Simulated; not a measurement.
# Hg2TeO: how the settings move a single-point run

Aim: see which settings change the result for Hg2TeO, by how much, and at what cost. The cell is built on a prototype (ordering on zincblende) and needn't be the phase found in nature.

Method: reference: DFT, r2SCAN, plane waves, PAW.

1 further run of the same task is left out (it didn't finish).

### 1 The structure to begin with

Symmetry: R3m, No. 160, trigonal system. Conventional cell: a = 4.060 Å, b = 4.060 Å, c = 21.348 Å, α = 90.00°, β = 90.00°, γ = 120.00°. Around O (site symmetry 3m) lie 4 Hg at 2.18 to 2.40 Å. Around Te (site symmetry 3m) lie 4 Hg at 2.81 to 2.88 Å. Hg (site symmetry 3m) is surrounded by 3 O at 2.40 Å and 1 Te at 2.88 Å. Hg (site symmetry 3m) is surrounded by 1 O at 2.18 Å and 3 Te at 2.81 Å.

As a file:

```cif
data_structure
_symmetry_space_group_name_H-M 'P 1'
_symmetry_Int_Tables_number 1
_cell_length_a 7.4922
_cell_length_b 7.4922
_cell_length_c 7.4922
_cell_angle_alpha 31.440
_cell_angle_beta 31.440
_cell_angle_gamma 31.440
_cell_volume 101.57
loop_
_atom_site_label
_atom_site_type_symbol
_atom_site_fract_x
_atom_site_fract_y
_atom_site_fract_z
_atom_site_occupancy
O1 O 0.99943 0.99943 0.99943 1
Te1 Te 0.50703 0.50703 0.50703 1
Hg1 Hg 0.64208 0.64208 0.64208 1
Hg2 Hg 0.10146 0.10146 0.10146 1
```

### 2 Baseline

File input.yaml:

```yaml
crystal:
  lattice:
    - [2.0298973275, 1.1719617685, 7.1161181455]
    - [-2.0298973275, 1.1719617685, 7.1161181455]
    - [0.0, -2.3439235369, 7.1161181455]
  atoms:
    - { symbol: O, position: [-0.00057079, -0.00057079, -0.00057079] }
    - { symbol: Te, position: [0.5070346251, 0.5070346251, 0.5070346251] }
    - { symbol: Hg, position: [0.6420796031, 0.6420796031, 0.6420796031] }
    - { symbol: Hg, position: [0.1014565619, 0.1014565619, 0.1014565619] }
kpoints:
  mp_grid: { grid: [6, 6, 6] }
hamiltonian:
  xc: r2scan
scf:
  occupations: { method: fermi_dirac, width: 0.02 }
  n_extra_bands: 5
output:
  forces: true
  stress: true
  eigenvalues: true
```

The run is started by

```bash
> dft run input.yaml --threads 4 --pin off --max-ram 3686MiB --backend cpu --events-out ev --progress --plain --runs-dir out
```

Standard output, cut to the lines that bear on the results:

```text
Warning: RAYON_NUM_THREADS=4 ignored (pool sized by the plan → 4); use --threads N
[...]
scf.n_extra_bands = 5 over 31 filled bands (N_el = 62.0): the run solves 36 bands
[...]
Pseudopotentials: kind: paw
Pseudopotential: O, paw, valence charge 6, recommended cutoff 500 eV (meta_gga), O.paw
Pseudopotential: Te, paw, valence charge 16, recommended cutoff 500 eV (meta_gga), Te.paw
Pseudopotential: Hg, paw, valence charge 20, recommended cutoff 500 eV (meta_gga), Hg.paw
Functional definition: r2SCAN
[...]
Crystal: 4 atoms, lattice volume = 101.574 Å³
Basis set: ecut = 500 eV, 2587 PW (Γ), FFT grids on a1−a3, a2−a3, a3, exchange–correlation on 120×120×240 points (64 copies of the dense FFT grid, shifted against one another)
Bands: 36, of which v1, the nominal top of the filled ones, is band 31 counted from 1 (30 counted from 0)
Symmetry: 6 space group operations
Space group: R3m (ITA 160), of the structure as read, at distance tolerance 4.7e-5 Å
k-points: 32 of 216 (time reversal used)
[...]
SCF iter   1: F=—  HF=-35216.608609 eV  |F-HF|=—  |Δ(HF+E_count)|=         —  Δρ=8.35e-3  dr2=6.63e-2  dr2_τ=6.90e-2  ethr=1.77e-3  ⟨swp⟩=6.9  Hψ=4582  notcnv=0
[...]
SCF iter   9: F=-35216.618092 eV  HF=-35216.618092 eV  |F-HF|=9.24e-9  |Δ(HF+E_count)|=   6.72e-8  Δρ=3.63e-6  dr2=1.44e-8  dr2_τ=9.37e-10  ethr=1.61e-10  ⟨swp⟩=8.2  Hψ=4688  notcnv=0
[...]
SCF converged after 9 iterations
Free energy (F): -35216.618092 eV
[...]
E sigma→0 (E₀):  -35216.616181 eV
Entropy (-TS):   -0.003823 eV (-0.956 meV/atom)
Fermi energy:    9.364687 eV
[...]
--- Forces (eV/Å), atoms counted from 1 ---
  atom   1  O      0.00000000    -0.00000000    -0.00051015
  atom   2  Te     0.00000000     0.00000000     0.00070205
  atom   3  Hg    -0.00000000    -0.00000000    -0.00071590
  atom   4  Hg     0.00000000     0.00000000     0.00047074
[...]
--- Stress (GPa, compression-positive) ---
       -0.004736       0.000000      -0.000000
       -0.000000      -0.004736       0.000000
       -0.000000       0.000000      -0.000464
  P = ⅓ Tr σ = -0.0033 GPa (-0.033 kbar)
--- Band table (eV; the first three rows and the last of 32) ---
[...]
```

Run time: 15 s. Hardware: 4 threads of Arm Neoverse N1, shared host; peak memory 0.61 GiB.

### 3 Changing settings: mp_grid.grid [2, 2, 2]

input.yaml, as its differences from that of step 2:

```diff
@@ -11,3 +11,3 @@
 kpoints:
-  mp_grid: { grid: [6, 6, 6] }
+  mp_grid: { grid: [2, 2, 2] }
 hamiltonian:
```

The run is started by

```bash
> dft run input.yaml --threads 4 --pin off --max-ram 3686MiB --backend cpu --events-out ev --progress --plain --runs-dir out
```

Standard output, cut to the lines that bear on the results:

```text
Warning: RAYON_NUM_THREADS=4 ignored (pool sized by the plan → 4); use --threads N
[...]
scf.n_extra_bands = 5 over 31 filled bands (N_el = 62.0): the run solves 36 bands
[...]
Pseudopotentials: kind: paw
Pseudopotential: O, paw, valence charge 6, recommended cutoff 500 eV (meta_gga), O.paw
Pseudopotential: Te, paw, valence charge 16, recommended cutoff 500 eV (meta_gga), Te.paw
Pseudopotential: Hg, paw, valence charge 20, recommended cutoff 500 eV (meta_gga), Hg.paw
Functional definition: r2SCAN
[...]
Crystal: 4 atoms, lattice volume = 101.574 Å³
Basis set: ecut = 500 eV, 2587 PW (Γ), FFT grids on a1−a3, a2−a3, a3, exchange–correlation on 120×120×240 points (64 copies of the dense FFT grid, shifted against one another)
Bands: 36, of which v1, the nominal top of the filled ones, is band 31 counted from 1 (30 counted from 0)
Symmetry: 6 space group operations
[...]
the search or the solves at the SCF's close seem to have found levels that the self-consistency loop had missed (the run counts 1). By its estimate they hold under 1e-12 electrons; where the run keeps them, the occupations were computed again with them
[...]
SCF converged after 11 iterations
Free energy (F): -35215.778116 eV
[...]
E sigma→0 (E₀):  -35215.772835 eV
Entropy (-TS):   -0.010563 eV (-2.641 meV/atom)
Fermi energy:    9.567299 eV
[...]
--- Forces (eV/Å), atoms counted from 1 ---
  atom   1  O      0.00000000     0.00000000     0.17981024
  atom   2  Te     0.00000000    -0.00000000    -0.14734545
  atom   3  Hg    -0.00000000     0.00000000     0.39128681
  atom   4  Hg     0.00000000    -0.00000000    -0.42391972
[...]
--- Stress (GPa, compression-positive) ---
        2.189425       0.000000      -0.000000
        0.000000       2.189425      -0.000000
       -0.000000      -0.000000       0.646081
  P = ⅓ Tr σ = 1.6750 GPa (16.750 kbar)
--- Band table (eV) ---
[...]
```

Run time: 4.5 s. Hardware: 4 threads of Arm Neoverse N1, shared host; peak memory 0.58 GiB.

Changing the k-point mesh moves the energy by +210.0 meV/atom, and the pressure goes from 0.0 to 1.7 GPa and the largest force goes from 0.00 to 0.42 eV/Å. Sampling errors of the energy have no fixed sign. Cost: 11 SCF cycles against 9, 4.5 s against 15 s.

### 4 Changing settings: occupations.width 0.001

input.yaml, as its differences from that of step 2:

```diff
@@ -15,3 +15,3 @@
 scf:
-  occupations: { method: fermi_dirac, width: 0.02 }
+  occupations: { method: fermi_dirac, width: 0.001 }
   n_extra_bands: 5
```

The run is started by

```bash
> dft run input.yaml --threads 4 --pin off --max-ram 3686MiB --backend cpu --events-out ev --progress --plain --runs-dir out
```

Standard output, cut to the lines that bear on the results:

```text
Warning: RAYON_NUM_THREADS=4 ignored (pool sized by the plan → 4); use --threads N
[...]
scf.n_extra_bands = 5 over 31 filled bands (N_el = 62.0): the run solves 36 bands
[...]
Pseudopotentials: kind: paw
Pseudopotential: O, paw, valence charge 6, recommended cutoff 500 eV (meta_gga), O.paw
Pseudopotential: Te, paw, valence charge 16, recommended cutoff 500 eV (meta_gga), Te.paw
Pseudopotential: Hg, paw, valence charge 20, recommended cutoff 500 eV (meta_gga), Hg.paw
Functional definition: r2SCAN
[...]
Crystal: 4 atoms, lattice volume = 101.574 Å³
Basis set: ecut = 500 eV, 2587 PW (Γ), FFT grids on a1−a3, a2−a3, a3, exchange–correlation on 120×120×240 points (64 copies of the dense FFT grid, shifted against one another)
Bands: 36, of which v1, the nominal top of the filled ones, is band 31 counted from 1 (30 counted from 0)
Symmetry: 6 space group operations
[...]
SCF iter   1: F=—  HF=-35216.605950 eV  |F-HF|=—  |Δ(HF+E_count)|=         —  Δρ=8.31e-3  dr2=6.46e-2  dr2_τ=6.89e-2  ethr=1.77e-3  ⟨swp⟩=6.9  Hψ=4588  notcnv=0
[...]
SCF iter  14: F=-35216.615604 eV  HF=-35216.615604 eV  |F-HF|=3.86e-9  |Δ(HF+E_count)|=   3.65e-9  Δρ=2.70e-6  dr2=6.90e-9  dr2_τ=9.96e-10  ethr=1.61e-10  ⟨swp⟩=9.5  Hψ=4477  notcnv=0
[...]
SCF converged after 14 iterations
Free energy (F): -35216.615604 eV
[...]
E sigma→0 (E₀):  -35216.615566 eV
Entropy (-TS):   -0.000077 eV (-0.019 meV/atom)
Fermi energy:    9.365523 eV
[...]
--- Forces (eV/Å), atoms counted from 1 ---
  atom   1  O      0.00000000     0.00000000     0.00217569
  atom   2  Te    -0.00000000     0.00000000     0.00163805
  atom   3  Hg    -0.00000000    -0.00000000    -0.00463921
  atom   4  Hg     0.00000000     0.00000000     0.00087191
[...]
--- Stress (GPa, compression-positive) ---
       -0.001574      -0.000000      -0.000000
       -0.000000      -0.001574      -0.000000
       -0.000000      -0.000000      -0.017921
  P = ⅓ Tr σ = -0.0070 GPa (-0.070 kbar)
--- Band table (eV; the first three rows and the last of 32) ---
[...]
```

Wall time 19 s (4 threads of Arm Neoverse N1, shared host); peak memory 0.61 GiB.

Changing the smearing hardly moves the energy: +0.2 meV/atom. Cost: 14 SCF cycles against 9.

### 5 Changing settings: xc_grid 1

input.yaml, as its differences from that of step 2:

```diff
@@ -21 +21,3 @@
   eigenvalues: true
+basis:
+  xc_grid: 1
```

The run is started by

```bash
> dft run input.yaml --threads 4 --pin off --max-ram 3686MiB --backend cpu --events-out ev --progress --plain --runs-dir out
```

Standard output, cut to the lines that bear on the results:

```text
Warning: RAYON_NUM_THREADS=4 ignored (pool sized by the plan → 4); use --threads N
[...]
scf.n_extra_bands = 5 over 31 filled bands (N_el = 62.0): the run solves 36 bands
[...]
Pseudopotentials: kind: paw
Pseudopotential: O, paw, valence charge 6, recommended cutoff 500 eV (meta_gga), O.paw
Pseudopotential: Te, paw, valence charge 16, recommended cutoff 500 eV (meta_gga), Te.paw
Pseudopotential: Hg, paw, valence charge 20, recommended cutoff 500 eV (meta_gga), Hg.paw
Functional definition: r2SCAN
[...]
Crystal: 4 atoms, lattice volume = 101.574 Å³
Basis set: ecut = 500 eV, 2587 PW (Γ), FFT grids on a1−a3, a2−a3, a3
Bands: 36, of which v1, the nominal top of the filled ones, is band 31 counted from 1 (30 counted from 0)
Symmetry: 6 space group operations
Space group: R3m (ITA 160), of the structure as read, at distance tolerance 4.7e-5 Å
k-points: 32 of 216 (time reversal used)
[...]
SCF iter   1: F=—  HF=-35216.608297 eV  |F-HF|=—  |Δ(HF+E_count)|=         —  Δρ=8.34e-3  dr2=6.62e-2  dr2_τ=6.90e-2  ethr=1.77e-3  ⟨swp⟩=6.9  Hψ=4582  notcnv=0
[...]
SCF iter   9: F=-35216.617753 eV  HF=-35216.617753 eV  |F-HF|=8.53e-9  |Δ(HF+E_count)|=   6.34e-8  Δρ=3.64e-6  dr2=1.44e-8  dr2_τ=9.38e-10  ethr=1.61e-10  ⟨swp⟩=8.2  Hψ=4696  notcnv=0
[...]
SCF converged after 9 iterations
Free energy (F): -35216.617753 eV
[...]
E sigma→0 (E₀):  -35216.615841 eV
Entropy (-TS):   -0.003823 eV (-0.956 meV/atom)
Fermi energy:    9.364747 eV
[...]
--- Forces (eV/Å), atoms counted from 1 ---
  atom   1  O      0.00000000    -0.00000000    -0.01087129
  atom   2  Te     0.00000000    -0.00000000    -0.00053962
  atom   3  Hg    -0.00000000    -0.00000000    -0.00475083
  atom   4  Hg     0.00000000    -0.00000000    -0.00834172
[...]
--- Stress (GPa, compression-positive) ---
       -0.006374      -0.000000      -0.000000
       -0.000000      -0.006374       0.000000
       -0.000000       0.000000      -0.001446
  P = ⅓ Tr σ = -0.0047 GPa (-0.047 kbar)
--- Band table (eV; the first three rows and the last of 32) ---
[...]
```

Wall time 13 s (4 threads of Arm Neoverse N1, shared host); peak memory 0.47 GiB.

Changing the numerical grids leaves the energy as it was (+0.1 meV/atom).

(Continued in part 2 of 2.)
